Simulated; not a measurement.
# W3Se6 sheet: levels of theory, part 2 of 3

Aim: for W3Se6 sheet, compare levels of theory; the runs are relaxing the atoms and single point.

DFT PBE+D3(BJ), scalar-relativistic, plane waves, PAW, and further levels as typed in the inputs. The steps go on from the part before.

**5. Single point: LDA with spin-orbit coupling**

It takes the final geometry of step 2.

The input, input.yaml:

```yaml
crystal:
  lattice:
    - [3.282, 0.0, 0.0]
    - [-1.641, 2.8422953752, 0.0]
    - [0.0, 0.0, 56.4200000017]
  atoms:
    - { symbol: Se, position: [0.6666666667, 0.3333333333, 0.1607807464] }
    - { symbol: W, position: [0.3333333333, 0.6666666667, 0.1906485421] }
    - { symbol: Se, position: [0.6666666667, 0.3333333333, 0.2205067513] }
    - { symbol: Se, position: [0.3333333333, 0.6666666667, 0.2742155252] }
    - { symbol: W, position: [0.6666666667, 0.3333333333, 0.3040588444] }
    - { symbol: Se, position: [0.3333333333, 0.6666666667, 0.3339021635] }
    - { symbol: Se, position: [0.6666666667, 0.3333333333, 0.3876109374] }
    - { symbol: W, position: [0.3333333333, 0.6666666667, 0.4174691466] }
    - { symbol: Se, position: [0.6666666667, 0.3333333333, 0.4473369423] }
  periodic: [true, true, false]
scf:
  occupations: { method: gaussian, width: 0.01 }
  n_extra_bands: 8
output:
  eigenvalues: true
  eigenstates:
    kpoints: [[0.0, 0.0, 0.0], [0.333333, 0.333333, 0.0]]
    top_band: c4
    e_range: [-2.5, 2]
  write_density: true
  write_potential: true
  elf: true
  volumetric_format: npy
kpoints:
  mp_grid: { grid: [9, 9, 1] }
hamiltonian:
  xc: lda
  pseudopotentials: { kind: paw_fr }
magnetization:
  noncollinear: true
  spin_orbit: true
```

The run is started by

```
$ dft run input.yaml --threads 8 --pin off --max-ram 24576MiB --backend cpu --events-out ev --progress --plain --runs-dir out
```

What it wrote:

```text
Warning: RAYON_NUM_THREADS=8 ignored (pool sized by the plan → 8); use --threads N
scf.n_extra_bands = 8 over 138 filled bands (N_el = 138.0): the run solves 146 bands
Engine: dft, x86_64-unknown-linux-gnu
Pseudopotentials: kind: paw_fr
Pseudopotential: Se, paw_fr, valence charge 16, recommended cutoff 420 eV (normal), Se.paw#standard-fr
Pseudopotential: W, paw_fr, valence charge 14, recommended cutoff 420 eV (normal), W.paw#standard-fr
Functional definition: SPW92
  exchange = slater_x
  correlation = pw_c
non-collinear run that drives no moment, with spin-orbit: no starting moment large enough to seed its density (crystal.atoms[].spin), no starting occupations that ask for one, no magnetisation constraint and no magnetic field, so the semilocal B_xc is pinned to zero
Crystal: 9 atoms, lattice volume = 526.309 Å³
Basis set: ecut = 420 eV, 10485 PW (Γ)
Bands: 146, of which v1, the nominal top of the filled ones, is band 138 counted from 1 (137 counted from 0)
Symmetry: 12 space group operations + 12 with time reversal
Magnetic group: BNS 187.210 (UNI 1440), of the structure as read, at distance tolerance 8.1e-5 Å
k-points: 12 of 81 (time reversal used)
Projection manifold: j_resolved (fully-relativistic pseudo-atomic orbitals)
Non-local potential: Se, projectors of the file, l = 0: 2, l = 1: 4, l = 2: 6, l = 3: 2
Non-local potential: W, projectors of the file, l = 0: 3, l = 1: 4, l = 2: 4, l = 3: 2
PAW form: soft (Blöchl's): semilocal exchange-correlation on the pseudo side does not see the compensation charge
PAW frozen core: Se, regenerated for the run's functional, and the local potential with it (the file was generated under x = pbe(κ = 0.804, μ = 0.2195149727645171), c = pbe(β = 0.06672455060314922))
PAW frozen core: W, regenerated for the run's functional, and the local potential with it (the file was generated under x = pbe(κ = 0.804, μ = 0.2195149727645171), c = pbe(β = 0.06672455060314922))
PAW one-centre angular grid: Se, 590 points (default); XC on 64 Gauss nodes
PAW one-centre angular grid: W, 590 points (default); XC on 64 Gauss nodes
Initial density: superposition of atomic densities (neutral atoms: chi_scale 0, normalization atom)
Initial wavefunctions: pseudopotential atomic-orbital guess
Functional: x = slater, c = lda
iter 1 solved again at ethr=2.40e-3 eV; its pass at ethr=3.10e-3 eV (dr2=3.32e0 eV) is discarded
SCF iter   1: F=—  HF=-62767.139329 eV  |F-HF|=—  |Δ(HF+E_count)|=         —  Δρ=1.91e-2  dr2=3.25e0  dr2_m=0.00e0 (ungated)  ethr=2.40e-3  |M|=0.00e0 ∫|m|=0.00e0 μB  |m|>n=0.0e0 m-floor=0.0e0 τ_xc=0.0e0  β_m=0.30  ⟨swp⟩=2.0  Hψ=13668  notcnv=0
preconditioner: auto → Resta (q_TF=auto, 2.183 Å⁻¹)  ε∞=3.4  [insulator: Δε(μ)=1.149 eV  Ē_g=7.612 eV  σ=0.010 eV  W_gap=1.00  n_scr=38 (ndim 8)  ℏωp=11.9 eV  f_vac=0.651  D(μ)=0.00/eV (n_scr^D=0)  ε∞_Penn≈3.4  vacuum switching on, ρ_ref=4.2e-3 e/Å³]
spin=Noncollinear: Resta preconditioning applied to the charge; magnetization (m_x, m_y, m_z) channels mix plain (no charge-response kernel on spin).
SCF iter   2: F=—  HF=-62766.594750 eV  |F-HF|=—  |Δ(HF+E_count)|=   5.45e-1  Δρ=1.33e-2  dr2=1.19e0  dr2_m=0.00e0 (ungated)  ethr=2.36e-3  |M|=0.00e0 ∫|m|=0.00e0 μB  |m|>n=0.0e0 m-floor=0.0e0 τ_xc=0.0e0  β_m=0.55  ⟨swp⟩=3.2  Hψ=2419  notcnv=0
SCF iter   3: F=—  HF=-62766.204655 eV  |F-HF|=—  |Δ(HF+E_count)|=   3.90e-1  Δρ=3.84e-3  dr2=3.24e-1  dr2_m=0.00e0 (ungated)  ethr=8.60e-4  |M|=0.00e0 ∫|m|=0.00e0 μB  |m|>n=0.0e0 m-floor=0.0e0 τ_xc=0.0e0  β_m=0.49  ⟨swp⟩=5.2  Hψ=3380  notcnv=0  defer=6
SCF iter   4: F=—  HF=-62766.158314 eV  |F-HF|=—  |Δ(HF+E_count)|=   4.63e-2  Δρ=1.61e-3  dr2=2.24e-2  dr2_m=0.00e0 (ungated)  ethr=2.35e-4  |M|=0.00e0 ∫|m|=0.00e0 μB  |m|>n=0.0e0 m-floor=0.0e0 τ_xc=0.0e0  β_m=0.55  ⟨swp⟩=3.8  Hψ=3067  notcnv=0  defer=22
SCF iter   5: F=—  HF=-62766.152187 eV  |F-HF|=—  |Δ(HF+E_count)|=   6.13e-3  Δρ=5.81e-4  dr2=4.94e-3  dr2_m=0.00e0 (ungated)  ethr=1.62e-5  |M|=0.00e0 ∫|m|=0.00e0 μB  |m|>n=0.0e0 m-floor=0.0e0 τ_xc=0.0e0  β_m=0.59  ⟨swp⟩=5.2  Hψ=4339  notcnv=0  defer=26
SCF iter   6: F=—  HF=-62766.152201 eV  |F-HF|=—  |Δ(HF+E_count)|=   1.36e-5  Δρ=3.57e-4  dr2=3.28e-3  dr2_m=0.00e0 (ungated)  ethr=3.58e-6  |M|=0.00e0 ∫|m|=0.00e0 μB  |m|>n=0.0e0 m-floor=0.0e0 τ_xc=0.0e0  β_m=0.57  ⟨swp⟩=4.2  Hψ=2857  notcnv=0  defer=26
SCF iter   7: F=—  HF=-62766.152156 eV  |F-HF|=—  |Δ(HF+E_count)|=   4.43e-5  Δρ=1.22e-4  dr2=1.78e-4  dr2_m=0.00e0 (ungated)  ethr=2.38e-6  |M|=0.00e0 ∫|m|=0.00e0 μB  |m|>n=0.0e0 m-floor=0.0e0 τ_xc=0.0e0  β_m=0.66  ⟨swp⟩=3.2  Hψ=2414  notcnv=0  defer=26
SCF iter   8: F=—  HF=-62766.152261 eV  |F-HF|=—  |Δ(HF+E_count)|=   1.04e-4  Δρ=5.00e-5  dr2=5.81e-5  dr2_m=0.00e0 (ungated)  ethr=1.29e-7  |M|=0.00e0 ∫|m|=0.00e0 μB  |m|>n=0.0e0 m-floor=0.0e0 τ_xc=0.0e0  β_m=0.62  ⟨swp⟩=3.8  Hψ=4302  notcnv=0  defer=26
SCF iter   9: F=—  HF=-62766.152303 eV  |F-HF|=—  |Δ(HF+E_count)|=   4.27e-5  Δρ=3.03e-5  dr2=3.01e-5  dr2_m=0.00e0 (ungated)  ethr=4.21e-8  |M|=0.00e0 ∫|m|=0.00e0 μB  |m|>n=0.0e0 m-floor=0.0e0 τ_xc=0.0e0  β_m=0.55  ⟨swp⟩=2.9  Hψ=2570  notcnv=0  defer=26
SCF iter  10: F=—  HF=-62766.152303 eV  |F-HF|=—  |Δ(HF+E_count)|=   2.62e-7  Δρ=1.30e-5  dr2=2.31e-6  dr2_m=0.00e0 (ungated)  ethr=2.18e-8  |M|=0.00e0 ∫|m|=0.00e0 μB  |m|>n=0.0e0 m-floor=0.0e0 τ_xc=0.0e0  β_m=0.52  ⟨swp⟩=3.0  Hψ=2895  notcnv=0  defer=26
SCF iter  11: F=—  HF=-62766.152304 eV  |F-HF|=—  |Δ(HF+E_count)|=   8.11e-7  Δρ=4.87e-6  dr2=2.17e-7  dr2_m=0.00e0 (ungated)  ethr=1.68e-9  |M|=0.00e0 ∫|m|=0.00e0 μB  |m|>n=0.0e0 m-floor=0.0e0 τ_xc=0.0e0  β_m=0.70  ⟨swp⟩=4.0  Hψ=4163  notcnv=0  defer=26
SCF iter  12: F=—  HF=-62766.152304 eV  |F-HF|=—  |Δ(HF+E_count)|=   6.16e-7  Δρ=3.17e-6  dr2=1.07e-7  dr2_m=0.00e0 (ungated)  ethr=7.25e-11  |M|=0.00e0 ∫|m|=0.00e0 μB  |m|>n=0.0e0 m-floor=0.0e0 τ_xc=0.0e0  β_m=0.68  ⟨swp⟩=12.8  Hψ=8880  notcnv=0
SCF iter  13: F=-62766.152304 eV  HF=-62766.152304 eV  |F-HF|=1.64e-8  |Δ(HF+E_count)|=   4.27e-8  Δρ=9.59e-7  dr2=1.96e-8  dr2_m=0.00e0 (ungated)  ethr=7.25e-11  |M|=0.00e0 ∫|m|=0.00e0 μB  |m|>n=0.0e0 m-floor=0.0e0 τ_xc=0.0e0  ⟨swp⟩=3.0  Hψ=4556  notcnv=0
SCF 1 converged in 13 iterations: F = -62766.152304 eV  dr2 = 1.96e-8
NSCF: frozen V_eff on 2 k-points
SCF converged after 13 iterations
Magnetization: |M| = 0.0000 μB,  M = (+0.0000, +0.0000, +0.0000) μB
Absolute magnetization: 0.0000 μB (∫|m|)
  site 0: m = (+0.0000, +0.0000, +0.0000) μB, |m| = 0.0000 μB  (R = 1.05 Å)
  site 1: m = (+0.0000, +0.0000, +0.0000) μB, |m| = 0.0000 μB  (R = 1.05 Å)
  site 2: m = (+0.0000, +0.0000, +0.0000) μB, |m| = 0.0000 μB  (R = 1.05 Å)
  site 3: m = (+0.0000, +0.0000, +0.0000) μB, |m| = 0.0000 μB  (R = 1.05 Å)
  site 4: m = (+0.0000, +0.0000, +0.0000) μB, |m| = 0.0000 μB  (R = 1.05 Å)
  site 5: m = (+0.0000, +0.0000, +0.0000) μB, |m| = 0.0000 μB  (R = 1.05 Å)
  site 6: m = (+0.0000, +0.0000, +0.0000) μB, |m| = 0.0000 μB  (R = 1.05 Å)
  site 7: m = (+0.0000, +0.0000, +0.0000) μB, |m| = 0.0000 μB  (R = 1.05 Å)
  site 8: m = (+0.0000, +0.0000, +0.0000) μB, |m| = 0.0000 μB  (R = 1.05 Å)
Free energy (F): -62766.152304 eV
Harris-Foulkes:  -62766.152304 eV  (|F-HF|=1.64e-8)
Internal energy: -62766.152304 eV  (E = F + TS)
E sigma→0 (E₀):  -62766.152304 eV
Fermi energy:    -4.493188 eV
--- Per-component energies (eV) ---
  E_band       = -5020.764309
  E_kinetic    = 2072.564750
  E_local      = -1465307.612398  (includes V_loc(G=0)·N_el)
  E_nonlocal   = -3525.171901
  E_hartree    = 731080.956269
  E_xc         = -1419.145588
  E_vxc        = -1311.887627  (∫ρ·V_xc dr)
  E_paw        = -35954.069531  (= ΣΔE_a)
  E_vpaw       = 889.348983  (= ΣTr[D̂ρ^β])
  E_aug_tail   = -0.003834  (compensation charges beyond the density's cutoff)
  E_ewald      = 710272.107584
  E_core_change = 14.222344  (= ΣΔE_core)
  E_smearing   = -0.000000  (= −TS)
  E_closure    = 0.000000  (closes the sum)
  Σ components = -62766.152304   (vs F -62766.152304, Δ=0.00e0)
--- Band table (eV; the first three rows and the last of 12) ---
  k-point 0: bands = ["-79.0944", "-79.0944", "-79.0919", "-79.0919", "-79.0919", "-79.0919", "-53.5325", "-53.5325", "-53.5322", "-53.5322", "-53.5235", "-53.5235", "-53.5235", "-53.5235", "-53.5103", "-53.5103", "-53.5098", "-53.5098", "-53.5051", "-53.5051", "-53.5051", "-53.5051", "-53.5014", "-53.5014", "-53.5014", "-53.5014", "-53.4782", "-53.4782", "-53.4782", "-53.4782", "-52.6423", "-52.6423", "-52.6407", "-52.6407", "-52.6327", "-52.6327", "-52.6327", "-52.6327", "-52.6228", "-52.6228", "-52.6218", "-52.6218", "-52.6151", "-52.6151", "-52.6151", "-52.6151", "-52.6136", "-52.6136", "-52.6136", "-52.6136", "-52.6115", "-52.6115", "-52.6112", "-52.6112", "-52.6027", "-52.6027", "-52.6027", "-52.6027", "-52.5920", "-52.5920", "-52.5920", "-52.5920", "-52.5792", "-52.5792", "-52.5792", "-52.5792", "-50.5694", "-50.5694", "-50.5661", "-50.5661", "-50.5661", "-50.5661", "-40.7605", "-40.7605", "-40.7570", "-40.7570", "-40.7570", "-40.7570", "-40.6269", "-40.6269", "-40.6221", "-40.6221", "-40.6221", "-40.6221", "-20.3091", "-20.3091", "-20.1874", "-20.1874", "-20.0762", "-20.0762", "-19.1357", "-19.1357", "-18.9346", "-18.9346", "-18.7754", "-18.7754", "-12.0860", "-12.0860", "-11.6491", "-11.6491", "-11.1758", "-11.1758", "-8.4979", "-8.4979", "-7.7744", "-7.7744", "-7.7554", "-7.7554", "-7.7532", "-7.7532", "-7.7498", "-7.7498", "-7.5491", "-7.5491", "-7.5128", "-7.5128", "-7.4254", "-7.4254", "-6.7993", "-6.7993", "-6.7741", "-6.7741", "-6.6845", "-6.6845", "-6.5632", "-6.5632", "-6.3427", "-6.3427", "-6.3069", "-6.3069", "-6.2889", "-6.2889", "-5.9068", "-5.9068", "-5.3033", "-5.3033", "-5.0269", "-5.0269", "-2.5713", "-2.5713", "-2.5399", "-2.5399", "-2.5128", "-2.5128", "-2.3530", "-2.3530"]
  k-point 1: bands = ["-79.0932", "-79.0932", "-79.0906", "-79.0906", "-79.0906", "-79.0906", "-53.5323", "-53.5323", "-53.5321", "-53.5321", "-53.5233", "-53.5233", "-53.5233", "-53.5233", "-53.5102", "-53.5102", "-53.5098", "-53.5098", "-53.5049", "-53.5049", "-53.5049", "-53.5049", "-53.5014", "-53.5014", "-53.5014", "-53.5014", "-53.4782", "-53.4782", "-53.4782", "-53.4782", "-52.6420", "-52.6420", "-52.6405", "-52.6405", "-52.6326", "-52.6326", "-52.6321", "-52.6321", "-52.6230", "-52.6230", "-52.6220", "-52.6220", "-52.6152", "-52.6152", "-52.6146", "-52.6146", "-52.6137", "-52.6137", "-52.6137", "-52.6137", "-52.6116", "-52.6116", "-52.6108", "-52.6108", "-52.6030", "-52.6030", "-52.6023", "-52.6023", "-52.5922", "-52.5922", "-52.5922", "-52.5922", "-52.5794", "-52.5794", "-52.5788", "-52.5788", "-50.5742", "-50.5742", "-50.5709", "-50.5709", "-50.5709", "-50.5709", "-40.7635", "-40.7635", "-40.7600", "-40.7600", "-40.7599", "-40.7599", "-40.6494", "-40.6494", "-40.6447", "-40.6447", "-40.6446", "-40.6446", "-20.1236", "-20.1236", "-20.0032", "-20.0032", "-19.8923", "-19.8923", "-19.0315", "-19.0315", "-18.8385", "-18.8385", "-18.6880", "-18.6880", "-11.8490", "-11.8490", "-11.4180", "-11.4180", "-10.9418", "-10.9418", "-8.6771", "-8.6771", "-8.2168", "-8.2168", "-8.2050", "-8.2050", "-8.1783", "-8.1783", "-7.9697", "-7.9697", "-7.5364", "-7.5364", "-7.4534", "-7.4534", "-7.4375", "-7.4375", "-7.3812", "-7.3812", "-6.8804", "-6.8804", "-6.8688", "-6.8688", "-6.8358", "-6.8358", "-6.5261", "-6.5261", "-6.4866", "-6.4866", "-6.2545", "-6.2545", "-5.9153", "-5.9153", "-5.4762", "-5.4762", "-5.3271", "-5.3271", "-2.9368", "-2.9368", "-2.8616", "-2.8616", "-2.7796", "-2.7796", "-2.7088", "-2.7088"]
  k-point 2: bands = ["-79.0900", "-79.0900", "-79.0874", "-79.0874", "-79.0874", "-79.0874", "-53.5317", "-53.5317", "-53.5317", "-53.5317", "-53.5229", "-53.5229", "-53.5229", "-53.5229", "-53.5100", "-53.5100", "-53.5098", "-53.5098", "-53.5045", "-53.5045", "-53.5045", "-53.5045", "-53.5013", "-53.5013", "-53.5012", "-53.5012", "-53.4781", "-53.4781", "-53.4780", "-53.4780", "-52.6411", "-52.6411", "-52.6398", "-52.6398", "-52.6321", "-52.6321", "-52.6311", "-52.6311", "-52.6237", "-52.6237", "-52.6223", "-52.6223", "-52.6153", "-52.6153", "-52.6144", "-52.6144", "-52.6135", "-52.6135", "-52.6135", "-52.6135", "-52.6117", "-52.6117", "-52.6103", "-52.6103", "-52.6029", "-52.6029", "-52.6020", "-52.6020", "-52.5927", "-52.5927", "-52.5927", "-52.5927", "-52.5794", "-52.5794", "-52.5784", "-52.5784", "-50.5862", "-50.5862", "-50.5829", "-50.5829", "-50.5829", "-50.5829", "-40.7806", "-40.7806", "-40.7769", "-40.7769", "-40.7768", "-40.7768", "-40.6961", "-40.6961", "-40.6915", "-40.6915", "-40.6915", "-40.6915", "-19.6093", "-19.6093", "-19.4950", "-19.4950", "-19.3874", "-19.3874", "-18.7432", "-18.7432", "-18.5756", "-18.5756", "-18.4506", "-18.4506", "-11.2394", "-11.2394", "-10.8449", "-10.8449", "-10.3839", "-10.3839", "-9.3881", "-9.3881", "-9.3383", "-9.3383", "-9.2751", "-9.2751", "-9.1218", "-9.1218", "-8.7014", "-8.7014", "-8.4871", "-8.4871", "-7.4886", "-7.4886", "-7.4447", "-7.4447", "-7.4171", "-7.4171", "-7.2069", "-7.2069", "-7.0993", "-7.0993", "-7.0252", "-7.0252", "-6.9355", "-6.9355", "-6.8165", "-6.8165", "-6.5316", "-6.5316", "-6.1750", "-6.1750", "-6.0823", "-6.0823", "-6.0681", "-6.0681", "-3.6519", "-3.6519", "-3.4030", "-3.4030", "-3.1163", "-3.1163", "-2.9589", "-2.9589"]
  k-point 11: bands = ["-79.0822", "-79.0822", "-79.0797", "-79.0797", "-79.0797", "-79.0797", "-53.5314", "-53.5307", "-53.5303", "-53.5302", "-53.5220", "-53.5220", "-53.5217", "-53.5217", "-53.5104", "-53.5097", "-53.5096", "-53.5087", "-53.5036", "-53.5036", "-53.5032", "-53.5032", "-53.5011", "-53.5011", "-53.5010", "-53.5010", "-53.4778", "-53.4778", "-53.4777", "-53.4777", "-52.6402", "-52.6380", "-52.6380", "-52.6378", "-52.6302", "-52.6302", "-52.6298", "-52.6290", "-52.6290", "-52.6230", "-52.6223", "-52.6222", "-52.6180", "-52.6180", "-52.6139", "-52.6139", "-52.6128", "-52.6127", "-52.6127", "-52.6115", "-52.6115", "-52.6105", "-52.6098", "-52.6091", "-52.6024", "-52.6024", "-52.6016", "-52.6016", "-52.5952", "-52.5952", "-52.5923", "-52.5923", "-52.5787", "-52.5787", "-52.5780", "-52.5780", "-50.6204", "-50.6170", "-50.6170", "-50.6097", "-50.6064", "-50.6064", "-40.8641", "-40.8590", "-40.8590", "-40.8268", "-40.8219", "-40.8219", "-40.7881", "-40.7846", "-40.7846", "-40.7753", "-40.7718", "-40.7718", "-17.9577", "-17.9325", "-17.9324", "-17.8098", "-17.8074", "-17.7990", "-17.7950", "-17.7948", "-17.7804", "-17.7804", "-17.7567", "-17.7567", "-10.8719", "-10.8596", "-10.7968", "-10.7707", "-10.7352", "-10.7284", "-10.7126", "-10.6961", "-10.6813", "-10.5924", "-10.5518", "-10.5458", "-9.9061", "-9.8943", "-9.8180", "-9.6661", "-9.6270", "-9.6208", "-9.3751", "-9.3357", "-9.2284", "-9.2016", "-9.0983", "-9.0059", "-8.9067", "-8.6851", "-8.6849", "-8.5843", "-8.5132", "-8.3779", "-7.7972", "-7.7176", "-7.7147", "-7.6754", "-7.6087", "-7.5696", "-5.6177", "-5.5919", "-5.5777", "-5.1264", "-5.1181", "-5.0856", "-3.7511", "-3.7398", "-3.7240", "-3.6865", "-3.6760", "-3.6749", "-3.0712", "-3.0691"]
```

Run time: 2.1 min. Hardware: 8 threads of AMD EPYC 7R43 (Zen 3), shared host; peak memory 9.7 GiB.

Density in a lattice plane of the grid's cell (edges 3.28 and 56.42 Å, at 0.333 of the third edge), which holds Se and W.

Ten even steps from ' ' (0.00 e/Å³) to '@' (30.68 e/Å³):
```
            
            
            
            
            
            
            
            
            
            
      ..@@..
            
            
      ......
            
            
        ..  
            
            
            
```
Columns run along the first of these edges and rows up along the second, over one cell in 6 and 20 even steps from the bottom left corner. Atoms in the plane (fractional): Se at (0.67, 0.16), Se at (0.67, 0.22), W at (0.67, 0.30), Se at (0.67, 0.39), Se at (0.67, 0.45).

ELF in the same plane.

Ten even steps from '0' (0.00) to '9' (0.84):
```
000000
000000
000000
000000
000000
000000
000000
000000
000000
000000
717728
626878
575000
242738
021111
222555
717999
000000
000000
000000
```
Columns run along the first of these edges and rows up along the second, over one cell in 6 and 20 even steps from the bottom left corner. Atoms in the plane (fractional): Se at (0.67, 0.16), Se at (0.67, 0.22), W at (0.67, 0.30), Se at (0.67, 0.39), Se at (0.67, 0.45).

Both are smooth fields of the valence electrons: close to the nuclei they are not physical.

Outside the cores ELF peaks at 0.89 beside Se, off the lines to its neighbours, 0.9 Å from Se; 0.80 on the Se–W line, 0.8 Å from Se; 0.49 between the atoms, 1.9 Å from W.

[end of part 2 of 3]
